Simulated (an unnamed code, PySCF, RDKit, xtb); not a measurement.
**Which structure has the formula HTeF?**

Only the formula HTeF is given. Aim: find the structure of lowest free energy at 298.15 K, then its properties.

Plan: many cheap relaxations first (GFN2-xTB), then density-functional screening, relaxation at B3LYP-D4/def2-TZVP, vibrations and a final energy. The numbers are computed, not measured.

3 further runs of the same task are left out: 3 set aside as unsound or not needed.

### Step 1. Possible bonding patterns

A program enumerates the bonding patterns with one Lewis structure each (two rings at most, one unusual centre or charged pair), with their diastereomers. O–O, O–halogen and N–halogen bonds and N–N–N chains are not drawn. That gives 1 candidate.

| label | SMILES | spin |
| --- | --- | --- |
| c485 | F[TeH] | singlet |

Candidates are built by distance geometry, with a force field where one applies, in up to four conformers (letters a to d). 2 starts with atoms placed at random are added, to find patterns that the rules miss.

### Step 2. Cheap relaxation of all starts

All 3 starts are relaxed the same way. One of them, c247 (atoms placed at random), in full:

Contents of start.xyz:

```xyz
3
c247
F      0.996810    -1.234380    -0.404960
Te     1.136410     1.092230    -0.527370
H      1.107330    -0.058390     1.196770
```

Run with:

```console
$ xtb start.xyz --gfn 2 --opt
```

Log, cut to the lines that bear on the results:

```text
* xtb version 6.7.1
[...]
          :  # basis functions                  15          :
[...]
          :  # electrons                        14          :
[...]
          :  Hamiltonian                  GFN2-xTB          :
[...]
          :  net charge                          0          :
          :  unpaired electrons                  0          :
[...]
   *** convergence criteria satisfied after 15 iterations ***
[...]
   *** GEOMETRY OPTIMIZATION CONVERGED AFTER 9 ITERATIONS ***
[...]
   *** convergence criteria satisfied after 3 iterations ***
[...]
         ::                     SUMMARY                     ::
         :::::::::::::::::::::::::::::::::::::::::::::::::::::
         :: total energy              -8.338475677831 Eh    ::
         :: gradient norm              0.000204943998 Eh/a0 ::
         :: HOMO-LUMO gap              3.110446341992 eV    ::
         ::.................................................::
         :: SCC energy                -8.344916497983 Eh    ::
         :: -> isotropic ES            0.016638003748 Eh    ::
         :: -> anisotropic ES          0.000337093897 Eh    ::
         :: -> anisotropic XC         -0.003274996158 Eh    ::
         :: -> dispersion             -0.000796131190 Eh    ::
         :: repulsion energy           0.006440820152 Eh    ::
         :: add. restraining           0.000000000000 Eh    ::
         :: total charge               0.000000000000 e     ::
         :::::::::::::::::::::::::::::::::::::::::::::::::::::
[...]
         7        2.0000           -0.3950632             -10.7502 (HOMO)
         8                         -0.2807564              -7.6398 (LUMO)
[...]
     #   Z          covCN         q      C6AA      α(0)
     1   9          0.718    -0.246    11.727     4.044
     2  52          1.671     0.158   409.437    37.415
     3   1          0.953     0.088     1.895     2.152
[...]
     #   Z sym  total        # sym  WBO       # sym  WBO       # sym  WBO
 ---------------------------------------------------------------------------
     1   9      1.182 --     2      1.165
     2  52      2.140 --     1      1.165     3      0.975
     3   1      0.992 --     2      0.975
 ---------------------------------------------------------------------------
[...]
molecular dipole:
                 x           y           z       tot (Debye)
 q only:        0.062       0.833       0.460
   full:        0.083       1.211       0.352       3.214
molecular quadrupole (traceless):
[...]
          | TOTAL ENERGY               -8.338475677831 Eh   |
          | GRADIENT NORM               0.000204943998 Eh/α |
          | HOMO-LUMO GAP               3.110446341992 eV   |
           -------------------------------------------------
[...]
```

Hardware: 1 thread of Arm Neoverse V1, shared host.

### Step 3. Distinct minima at GFN2-xTB

3 of the 3 relaxations converged; 2 ended on a minimum already found. 1 distinct structure remains:

| label | start | SMILES after | spin | energy (kcal/mol) |
| --- | --- | --- | --- | --- |
| c485a | drawn and random | F[TeH] | singlet | 0.0 |

### Step 4. Second filter: single points

A choice of the minima (the low ones first, few conformers of a pattern, up to a cap) and the lowest that fell apart get a single point at r2SCAN-D4/def2-SVP on the tight-binding geometry, and one at HF/STO-3G for comparison. The lowest singlets are also tried as triplets at the same geometry (label ending in t). The first, c485a:

Contents of input.yaml:

```yaml
crystal:
  periodic: [false, false, false]
  atoms:
    - symbol: F
      position_ang: [-3.114456, 0.193894, -1.407541]
    - symbol: Te
      position_ang: [-4.070973, -0.856946, -2.799960]
    - symbol: H
      position_ang: [-2.878975, -1.970961, -2.700252]
basis:
  gaussian: {orbitals: def2-SVP}
hamiltonian: {xc: {name: r2SCAN}, dispersion: d4}
scf: {lower_state_search: off}
```

Run with:

```console
$ dft run input.yaml --threads 1 --pin off --max-ram 2610MiB --events-out events.jsonl --progress --plain --runs-dir runs
```

Log, cut to the lines that bear on the results:

```text
Warning: RAYON_NUM_THREADS=1 ignored (pool sized by the plan → 1); use --threads N
Functional definition: r2SCAN
  name "r2SCAN"
[...]
526 factors; their error is unknown
[...]
mean field -10024.86927373 eV, -368.4071507093 hartree, gradient 4.6e-6 eV, S^2 0.000000; 0 other end points of the search recorded, 0 dependent functions left out
reference -10024.86927975 eV, -368.4071509305 hartree; 17, 17 occupied and 28, 28 virtual orbitals, 526 factors
Total energy: -10024.87595117 eV, -368.4073961005 hartree
Checks for a lower state left out: stability, starts, cluster_reference, orbital_swaps, neighbouring_geometries, increment
```

Wall time 1.1 s (1 thread of Arm Neoverse V1, shared host).

Relative energies in kcal/mol, each column from its lowest structure that stays in one piece:

| label | SMILES | spin | GFN2-xTB | HF/STO-3G | r2SCAN-D4/def2-SVP |
| --- | --- | --- | --- | --- | --- |
| c485a | F[TeH] | singlet | 0.0 | 0.0 | 0.0 |
| c485at | F[TeH] | triplet | – | – | 35.4 |

### Step 5. Refinement at B3LYP-D4/def2-TZVP

2 candidates are relaxed at B3LYP-D4/def2-TZVP (chosen among the lowest in one piece, with other spins of them). The first, c485a:

Contents of input.yaml:

```yaml
crystal:
  periodic: [false, false, false]
  atoms:
    - {symbol: F, position_ang: [-3.114456, 0.193894, -1.407541]}
    - {symbol: Te, position_ang: [-4.070973, -0.856946, -2.799960]}
    - {symbol: H, position_ang: [-2.878975, -1.970961, -2.700252]}
basis:
  gaussian:
    orbitals: def2-TZVP
hamiltonian:
  xc: {name: B3LYP}
  dispersion: d4
scf:
  lower_state_search: "off"
relax:
  f_tol: 0.003
```

Run with:

```console
$ dft run input.yaml --threads 1 --pin off --max-ram 2610MiB --events-out events.jsonl --progress --plain --runs-dir runs
```

Log, cut to the lines that bear on the results:

```text
Warning: RAYON_NUM_THREADS=1 ignored (pool sized by the plan → 1); use --threads N
[...]
Functional definition: B3LYP
  name "B3LYP"
[...]
623 factors; their error is unknown
[...]
mean field -10029.78462951 eV, -368.5877867024 hartree, gradient 6.9e-6 eV, S^2 0.000000; 0 other end points of the search recorded, 0 dependent functions left out
[...]
reference -10029.78481010 eV, -368.5877933388 hartree; 17, 17 occupied and 70, 70 virtual orbitals, 623 factors
relax step   1: F+E_penalty+E_count = -10029.83827571 eV  Δ(F+E_penalty+E_count) = +0.000e0 eV  max|allowed force component| = 9.330e-1 eV/Å  Δτ_max = 0.0000 Å  (17 SCF iters, accepted)
[...]
relax step   4: F+E_penalty+E_count = -10029.89979296 eV  Δ(F+E_penalty+E_count) = -7.045e-5 eV  max|allowed force component| = 3.651e-3 eV/Å  Δτ_max = 0.0021 Å  (25 SCF iters, accepted)
[...]
relax step   5: F+E_penalty+E_count = -10029.89979355 eV  Δ(F+E_penalty+E_count) = -5.898e-7 eV  max|allowed force component| = 7.319e-6 eV/Å  Δτ_max = 0.0002 Å  (25 SCF iters, accepted)
Total energy: -10029.89997452 eV, -368.5920255532 hartree
Atom 0 at    -3.147819     0.221735    -1.412585 Å, force     0.000001    -0.000006    -0.000003 eV/Å
Atom 1 at    -4.039793    -0.830176    -2.759622 Å, force     0.000001    -0.000001    -0.000000 eV/Å
Atom 2 at    -2.876792    -2.025572    -2.735546 Å, force    -0.000002     0.000007     0.000004 eV/Å
Dipole moment:    -0.203810    -0.291530    -0.342324 e Å
Checks for a lower state left out: stability, starts, cluster_reference, orbital_swaps, neighbouring_geometries, increment
```

Wall time 6.6 s (1 thread of Arm Neoverse V1, shared host).

Energy change by step (eV): 0.0000, -0.0440, -0.0614, -0.0615, -0.0615.

After the run. Bond lengths: F1–Te2 1.928 Å, Te2–H3 1.668 Å. Angles: F1–Te2–H3 93.3°.

### Step 6. Ranking at B3LYP-D4/def2-TZVP

| label | spin | r2SCAN-D4/def2-SVP (kcal/mol) | B3LYP-D4/def2-TZVP, relaxed (kcal/mol) | time |
| --- | --- | --- | --- | --- |
| c485a | singlet | 0.0 | 0.0 | 6.6 s |
| c485at | triplet | 35.4 | 35.3 | 16 s |

c485a: Bond lengths: F1–Te2 1.928 Å, Te2–H3 1.668 Å. Angles: F1–Te2–H3 93.3°.

c485at: Bond lengths: F1–Te2 2.109 Å, Te2–H3 1.669 Å. Angles: F1–Te2–H3 79.3°.

### Step 7. Harmonic analysis of the finalists

The lowest few in one piece go on as finalists. Harmonic vibrations at B3LYP-D4/def2-TZVP test each finalist and give the zero-point energy and the thermal terms. The first, c485a:

Contents of input.yaml:

```yaml
crystal:
  periodic: [false, false, false]
  atoms:
    - {symbol: F, position_ang: [-3.147819, 0.221735, -1.412585]}
    - {symbol: Te, position_ang: [-4.039793, -0.830176, -2.759622]}
    - {symbol: H, position_ang: [-2.876792, -2.025572, -2.735546]}
basis:
  gaussian:
    orbitals: def2-TZVP
hamiltonian:
  xc: {name: B3LYP}
  dispersion: d4
scf:
  lower_state_search: off
phonons: {}
```

Run with:

```console
$ dft run input.yaml --threads 1 --pin off --max-ram 2610MiB --events-out events.jsonl --progress --plain --runs-dir runs
```

Log, cut to the lines that bear on the results:

```text
Warning: RAYON_NUM_THREADS=1 ignored (pool sized by the plan → 1); use --threads N
[... 2 set-up lines as earlier in the session ...]
[...]
623 factors; their error is unknown
[...]
mean field -10029.84606682 eV, -368.5900444818 hartree, gradient 2.4e-6 eV, S^2 0.000000; 0 other end points of the search recorded, 0 dependent functions left out
[...]
reference -10029.84624772 eV, -368.5900511299 hartree; 17, 17 occupied and 70, 70 virtual orbitals, 623 factors
[...]
623 factors; their error is unknown
mean field -10029.84602990 eV, -368.5900431250 hartree, gradient 1.3e-6 eV, S^2 0.000000; 0 other end points of the search recorded, 0 dependent functions left out
[...]
reference -10029.84621079 eV, -368.5900497727 hartree; 17, 17 occupied and 70, 70 virtual orbitals, 623 factors
[...]
623 factors; their error is unknown
[...]
reference -10029.84623287 eV, -368.5900505839 hartree; 17, 17 occupied and 70, 70 virtual orbitals, 623 factors
[...]
623 factors; their error is unknown
mean field -10029.84604665 eV, -368.5900437405 hartree, gradient 1.3e-6 eV, S^2 0.000000; 0 other end points of the search recorded, 0 dependent functions left out
[...]
reference -10029.84622753 eV, -368.5900503879 hartree; 17, 17 occupied and 70, 70 virtual orbitals, 623 factors
Total energy: -10029.89997500 eV, -368.5920255709 hartree
Atom 0 at    -3.147819     0.221735    -1.412585 Å, force     0.000002    -0.000005    -0.000002 eV/Å
Atom 1 at    -4.039793    -0.830176    -2.759622 Å, force    -0.000006     0.000004    -0.000001 eV/Å
Atom 2 at    -2.876792    -2.025572    -2.735546 Å, force     0.000004     0.000001     0.000004 eV/Å
Dipole moment:    -0.203810    -0.291530    -0.342324 e Å
Vibrations: 600.63 697.27 2103.96 cm⁻¹, zero-point energy 0.210889 eV
Checks for a lower state left out: stability, starts, cluster_reference, orbital_swaps, neighbouring_geometries, increment
```

It took 16 s on 1 thread of Arm Neoverse V1, shared host.

### Step 8. Thermal terms of the finalists

At 298.15 K and 1 atm, ideal gas, rigid rotor and harmonic oscillator:

| label | SMILES | spin | point group | lowest mode (cm⁻¹) | zero-point (kcal/mol) | G − E (kcal/mol) |
| --- | --- | --- | --- | --- | --- | --- |
| c485a | F[TeH] | singlet | Cs | 601 | 4.9 | -11.2 |
| c485at | F[TeH] | triplet | Cs | 377 | 4.3 | -12.6 |

### Step 9. The final energy

Single points at CCSD(T)/def2-TZVPP on the refined geometries decide the order.

c485a, CCSD(T)/def2-TZVPP:

input.yaml: that of step 7 with these lines changed.

```diff
@@ -7,9 +7,4 @@
 basis:
-  gaussian:
-    orbitals: def2-TZVP
-hamiltonian:
-  xc: {name: B3LYP}
-  dispersion: d4
-scf:
-  lower_state_search: off
-phonons: {}
+  gaussian: {orbitals: def2-TZVPP}
+correlation: {method: ccsd_t, frozen_orbitals: {H: 0, Te: 4, F: 1}}
+total_charge: 0
```

Run with:

```console
$ dft run input.yaml --threads 1 --pin off --max-ram 2610MiB --events-out events.jsonl --progress --plain --runs-dir runs
```

Log, cut to the lines that bear on the results:

```text
Warning: RAYON_NUM_THREADS=1 ignored (pool sized by the plan → 1); use --threads N
Functional definition: HF
  name "HF"
[...]
758 factors; integrals over basis functions are off by at most 1.0e-3 eV
[...]
mean field -9987.88102700 eV, -367.0478577135 hartree, gradient 2.4e-6 eV, S^2 0.000000; 0 other end points of the search recorded, 0 dependent functions left out
5 core orbitals not correlated: weight in the atoms' cores, before any rotation towards them, 1.000 or more for the frozen orbitals, at most 0.000 for the correlated occupied ones
reference -9987.88102700 eV, -367.0478577135 hartree; 12, 12 occupied and 78, 78 virtual orbitals, 758 factors
second order -19.47244281 eV of doubles, -0.00000000 eV of singles
cycle   1  -18.52999607 eV  change    9.4e-1 eV  update   1.0e-1
[...]
cycle  10  -19.03892913 eV  change   -2.9e-5 eV  update   9.4e-6
perturbative correction -0.48005224 eV, -0.0176415946 hartree
Total energy: -10007.40000838 eV, -367.7651670485 hartree
```

It took 5.1 s on 1 thread of Arm Neoverse V1, shared host.

### Step 10. c485at at CCSD(T)/def2-TZVPP

Contents of input.yaml:

```yaml
basis:
  gaussian: {orbitals: def2-TZVPP}
crystal:
  periodic: [false, false, false]
  atoms:
    - {symbol: F, position_ang: [-3.057518, 0.159132, -1.390327]}
    - {symbol: Te, position_ang: [-4.147482, -0.877767, -2.868664]}
    - {symbol: H, position_ang: [-2.859404, -1.915378, -2.648762]}
magnetization: {spin_polarized: true, initial_magnetization: 2}
correlation: {method: ccsd_t, frozen_orbitals: {H: 0, Te: 4, F: 1}}
scf: {omitted_lower_state_checks: [cluster_reference]}
```

Run with:

```console
$ dft run input.yaml --threads 1 --pin off --max-ram 2610MiB --events-out events.jsonl --progress --plain --runs-dir runs
```

Log, cut to the lines that bear on the results:

```text
Warning: RAYON_NUM_THREADS=1 ignored (pool sized by the plan → 1); use --threads N
[... 2 set-up lines as earlier in the session ...]
[...]
756 factors; integrals over basis functions are off by at most 1.0e-3 eV
[...]
mean field -9986.57045466 eV, -366.9996950681 hartree, gradient 2.6e-6 eV, S^2 2.029679; 0 other end points of the search recorded, 0 dependent functions left out
5 core orbitals not correlated: weight in the atoms' cores, before any rotation towards them, 1.000 or more for the frozen orbitals, at most 0.000 for the correlated occupied ones
reference -9986.57045466 eV, -366.9996950681 hartree; 13, 11 occupied and 77, 79 virtual orbitals, 756 factors
second order -19.10845095 eV of doubles, -0.00000000 eV of singles
cycle   1  -18.16674885 eV  change    9.4e-1 eV  update   1.1e-1
[...]
cycle  13  -18.69128765 eV  change    1.1e-5 eV  update   7.3e-6
perturbative correction -0.47194194 eV, -0.0173435464 hartree
Total energy: -10005.73368425 eV, -367.7039307663 hartree
Checks for a lower state left out: cluster_reference
```

Wall time 18 s (1 thread of Arm Neoverse V1, shared host); peak memory 0.56 GiB.

### Step 11. Free energies and the winner

Energies in kcal/mol from c485a; G adds the thermal terms to the CCSD(T)/def2-TZVPP energy. The columns left of the relaxed level are at the tight-binding geometries.

| label | SMILES | spin | r2SCAN-D4/def2-SVP | B3LYP-D4/def2-TZVP | HF/def2-TZVPP | MP2/def2-TZVPP | CCSD(T)/def2-TZVPP | G | share at equilibrium | T1 |
| --- | --- | --- | --- | --- | --- | --- | --- | --- | --- | --- |
| c485a | F[TeH] | singlet | 0.0 | 0.0 | 0.0 | 0.0 | 0.0 | 0.0 | 100.0 % | 0.013 |
| c485at | F[TeH] | triplet | 35.4 | 35.3 | 30.2 | 38.6 | 38.4 | 37.1 | < 0.1 % | 0.019 |

Lowest found: c485a, `F[TeH]`, a singlet of point group Cs. Bond lengths: F1–Te2 1.928 Å, Te2–H3 1.668 Å. Angles: F1–Te2–H3 93.3°.

```xyz
3

F    -3.1478    0.2217   -1.4126
Te   -4.0398   -0.8302   -2.7596
H    -2.8768   -2.0256   -2.7355
```

### Step 12. Density, orbitals and dipole (PBE0/def2-TZVPD)

Contents of input.yaml:

```yaml
basis:
  gaussian:
    orbitals: def2-TZVPD
crystal:
  periodic: [false, false, false]
  atoms:
    - {symbol: F, position_ang: [-3.147819, 0.221735, -1.412585]}
    - {symbol: Te, position_ang: [-4.039793, -0.830176, -2.759622]}
    - {symbol: H, position_ang: [-2.876792, -2.025572, -2.735546]}
hamiltonian:
  xc: pbe0
output: {forces: true, orbitals: {seedname: orbitals}}
```

Run with:

```console
$ dft run input.yaml --threads 1 --pin off --max-ram 2610MiB --events-out events.jsonl --progress --plain --runs-dir runs
```

Log, cut to the lines that bear on the results:

```text
Warning: RAYON_NUM_THREADS=1 ignored (pool sized by the plan → 1); use --threads N
Functional definition: PBE0
  name "PBE0"
[...]
725 factors; their error is unknown
[...]
mean field -10024.99749566 eV, -368.4118627780 hartree, gradient 1.9e-5 eV, S^2 0.000000; 0 other end points of the search recorded, 0 dependent functions left out
[...]
reference -10024.99752930 eV, -368.4118640144 hartree; 17, 17 occupied and 91, 91 virtual orbitals, 725 factors
Total energy: -10024.99752930 eV, -368.4118640144 hartree
Atom 0 at    -3.147819     0.221735    -1.412585 Å, force    -0.156694    -0.199974    -0.246882 eV/Å
Atom 1 at    -4.039793    -0.830176    -2.759622 Å, force     0.221960     0.121246     0.240375 eV/Å
Atom 2 at    -2.876792    -2.025572    -2.735546 Å, force    -0.065265     0.078728     0.006507 eV/Å
Dipole moment:    -0.182970    -0.281808    -0.320877 e Å
```

Wall time 2.3 s (1 thread of Arm Neoverse V1, shared host).

### Step 13. Frequencies after a tight-binding relaxation (GFN2-xTB)

Contents of start.xyz:

```xyz
3
c485a
F     -3.147819     0.221735    -1.412585
Te    -4.039793    -0.830176    -2.759622
H     -2.876792    -2.025572    -2.735546
```

Run with:

```console
$ xtb start.xyz --gfn 2 --ohess tight
```

Log, cut to the lines that bear on the results:

```text
* xtb version 6.7.1
[...]
          :  # basis functions                  15          :
[...]
          :  # electrons                        14          :
[...]
          :  Hamiltonian                  GFN2-xTB          :
[...]
          :  net charge                          0          :
          :  unpaired electrons                  0          :
[...]
   *** convergence criteria satisfied after 10 iterations ***
[...]
   *** GEOMETRY OPTIMIZATION CONVERGED AFTER 6 ITERATIONS ***
[...]
   *** convergence criteria satisfied after 3 iterations ***
[...]
         ::                     SUMMARY                     ::
         :::::::::::::::::::::::::::::::::::::::::::::::::::::
         :: total energy              -8.338475724861 Eh    ::
         :: gradient norm              0.000122766604 Eh/a0 ::
         :: HOMO-LUMO gap              3.111583342105 eV    ::
         ::.................................................::
         :: SCC energy                -8.344946786585 Eh    ::
         :: -> isotropic ES            0.016639269702 Eh    ::
         :: -> anisotropic ES          0.000338250807 Eh    ::
         :: -> anisotropic XC         -0.003273875634 Eh    ::
         :: -> dispersion             -0.000796064958 Eh    ::
         :: repulsion energy           0.006471061724 Eh    ::
         :: add. restraining           0.000000000000 Eh    ::
         :: total charge               0.000000000000 e     ::
         :::::::::::::::::::::::::::::::::::::::::::::::::::::
[...]
         7        2.0000           -0.3950488             -10.7498 (HOMO)
         8                         -0.2807002              -7.6382 (LUMO)
[...]
     #   Z          covCN         q      C6AA      α(0)
     1   9          0.718    -0.246    11.727     4.044
     2  52          1.671     0.158   409.442    37.416
     3   1          0.953     0.088     1.894     2.151
[...]
molecular dipole:
                 x           y           z       tot (Debye)
 q only:       -0.246      -0.673      -0.630
   full:       -0.545      -0.726      -0.880       3.213
molecular quadrupole (traceless):
[...]
          | TOTAL ENERGY               -8.338475724861 Eh   |
          | TOTAL ENTHALPY             -8.327226354285 Eh   |
          | TOTAL FREE ENERGY          -8.357134186405 Eh   |
          | GRADIENT NORM               0.000122751471 Eh/α |
[...]
```

(Continued in part 2 of 2.)
